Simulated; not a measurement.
# CoHg3: one candidate structure, part 3 of 3

Where does CoHg3 go from the start given, Cu3Au (L1_2) type (Pm-3m, No. 221)?

DFT PBE, scalar-relativistic, plane waves, PAW. Earlier steps stand in the parts before.

### 4 Relaxing again on a mesh for the new cell (candidate A)

Input file input.yaml:

```yaml
crystal:
  lattice:
    - [4.2664998385, 0.0, 0.0]
    - [0.0, 4.2664998385, 0.0]
    - [0.0, 0.0, 4.2664998385]
  atoms:
    - { symbol: Co, position: [0.0, 0.0, 0.0], spin: 1.74 }
    - { symbol: Hg, position: [0.0, 0.5, 0.5] }
    - { symbol: Hg, position: [0.5, 0.0, 0.5] }
    - { symbol: Hg, position: [0.5, 0.5, 0.0] }
basis:
  ecutwfc: 420
kpoints:
  mp_grid: { grid: [12, 12, 12] }
hamiltonian:
  xc: pbe
scf:
  occupations: { method: gaussian, width: 0.1 }
output:
  forces: true
  stress: true
  eigenvalues: true
  populations: true
magnetization:
  spin_polarized: true
relax:
  adjacent_minimum: "off"
  f_tol: 0.01
  max_steps: 80
  cell: { stress_tol: 0.05 }
```

Launch:

```
> dft run input.yaml --threads 1 --pin off --max-ram 2560MiB --backend cpu --events-out ev --progress --plain --runs-dir out
```

Log (excerpt; [...] marks lines left out):

```text
Warning: RAYON_NUM_THREADS=1 ignored (pool sized by the plan → 1); use --threads N
[...]
Pseudopotentials: kind: paw
Pseudopotential: Co, paw, valence charge 17, recommended cutoff 420 eV (normal), Co.paw
Pseudopotential: Hg, paw, valence charge 20, recommended cutoff 420 eV (normal), Hg.paw
Functional definition: PBE
[...]
Crystal: 4 atoms, lattice volume = 77.663 Å³
[...]
    - [4.2664998385, 0.0, 0.0]
    - [0.0, 4.2664998385, 0.0]
    - [0.0, 0.0, 4.2664998385]
  atoms:
    - { symbol: Co, position: [0.0, 0.0, 0.0] }
    - { symbol: Hg, position: [0.0, 0.5, 0.5] }
    - { symbol: Hg, position: [0.5, 0.0, 0.5] }
    - { symbol: Hg, position: [0.5, 0.5, 0.0] }
--- Löwdin populations: 4 sites ---
  site symbol       q [e]    m [muB]
     0     Co     17.0548     1.5518
     1     Hg     19.4713     0.0120
     2     Hg     19.4713     0.0120
     3     Hg     19.4713     0.0120
  spilling = 0.019885 (of n_electrons = 77.000000)
```

It took 72 s on 1 thread of Intel Xeon Platinum 8488C (Sapphire Rapids), shared host; peak memory 0.72 GiB.

Step by step:

```csv
step,energy from step 1 (eV/cell),largest force component (eV/Å),pressure (GPa),volume (Å³)
1,0.0000,0.0000,-0.04,77.66
2,0.0000,0.0000,-0.04,77.66
```

Step 1 is the start. Step 2 repeats the geometry before it on a plane-wave basis chosen anew for that cell, so its energy need not be comparable with the rows above.

|  | before | after | change |
| --- | --- | --- | --- |
| a (Å) | 4.266 | 4.266 | 0.0 % |
| b (Å) | 4.266 | 4.266 | 0.0 % |
| c (Å) | 4.266 | 4.266 | 0.0 % |
| volume (Å³/atom) | 19.42 | 19.42 | 0.0 % |
| shortest distance (Å) | 3.017 | 3.017 | 0.0 % |
| space group (0.01 Å) | Pm-3m | Pm-3m | same |

The run keeps the 48 symmetry operations of the start, so it could not have lowered the symmetry.

Per atom:

| atom | moment in the atom's sphere (μB) | Löwdin electrons |
| --- | --- | --- |
| Co1 | 1.58 | 17.05 |
| Hg2 | -0.02 | 19.47 |
| Hg3 | -0.02 | 19.47 |
| Hg4 | -0.02 | 19.47 |

The Löwdin counts miss 1.53 of the 77 electrons, which the atomic orbitals do not span, so they are no charges.

### 5 The same system, input altered

input.yaml: that of step 4 with these lines changed.

```diff
@@ -17,14 +17,10 @@
 scf:
-  occupations: { method: gaussian, width: 0.1 }
+  occupations: { method: fermi_dirac, width: 0.3 }
+  n_extra_bands: 0
+  max_iter: 75
 output:
   forces: true
+  eigenvalues: true
   stress: true
-  eigenvalues: true
-  populations: true
 magnetization:
   spin_polarized: true
-relax:
-  adjacent_minimum: "off"
-  f_tol: 0.01
-  max_steps: 80
-  cell: { stress_tol: 0.05 }
```

Launch:

```
> dft run input.yaml --threads 1 --pin off --max-ram 2560MiB --backend cpu --events-out ev --progress --plain --runs-dir out
```

Log:

```text
Error: inconsistent input (scf.n_extra_bands): n_bands = 39 cannot host the net starting moment |Σ_I m_I| = 1.7400 μB: with N_el = 77 the majority spin channel must hold (N_el + |M|)/2 = 39.3700 electrons at no more than one per band — at least 40 bands (39 bands cap the reachable moment at 2·n_bands − N_el = 1.0000 μB); raise scf.n_extra_bands until at least 40 bands are solved (omitted, it auto-derives to 51)
```

Run time: 0.09 s. Hardware: 1 thread of Intel Xeon Platinum 8488C (Sapphire Rapids), shared host; peak memory 0.084 GiB.

### 6 What went wrong

The program refused the input before any cycle. The line that matters: «inconsistent input (scf.n_extra_bands): n_bands = 39 cannot host the net starting moment |Σ_I m_I| = 1.7400 μB: with N_el = 77 the majority spin channel must hold (N_el + |M|)/2 = 39.3700 electrons at no more than one per band ...»

In the input, scf.n_extra_bands is 0. The band count leaves no room above the highest filled state.

Fix: delete scf.n_extra_bands (the default then holds).

### 7 Ranking

This closing draws on all 3 parts.

Formation energies count from the elements, computed with the same settings in runs not shown here.

Rows marked E are candidates relaxed earlier by the same steps.

```
candidate                               start  space group at the end  atoms  volume (Å³/atom)  energy above the lowest (meV/atom)  gap on the mesh (eV)  formation energy (eV/atom)  largest moment (μB)
        A  Cu3Au (L1_2) type (Pm-3m, No. 221)                   Pm-3m      4             19.42                                 0.0                  0.00                      +0.467                 1.58
       E1           A15 type (Pm-3n, No. 223)                   Pm-3n      8             20.67                                99.7                  0.00                      +0.567                 1.71
```

The lowest is A, in Pm-3m; E1 follows 100 meV/atom higher. Other structures, not tried here, may lie lower. The lowest formation energy here, +0.47 eV/atom, is positive, so the elements lie lower than the structures tried; another structure of the compound can lie lower. The runs treat Hg without spin-orbit coupling.
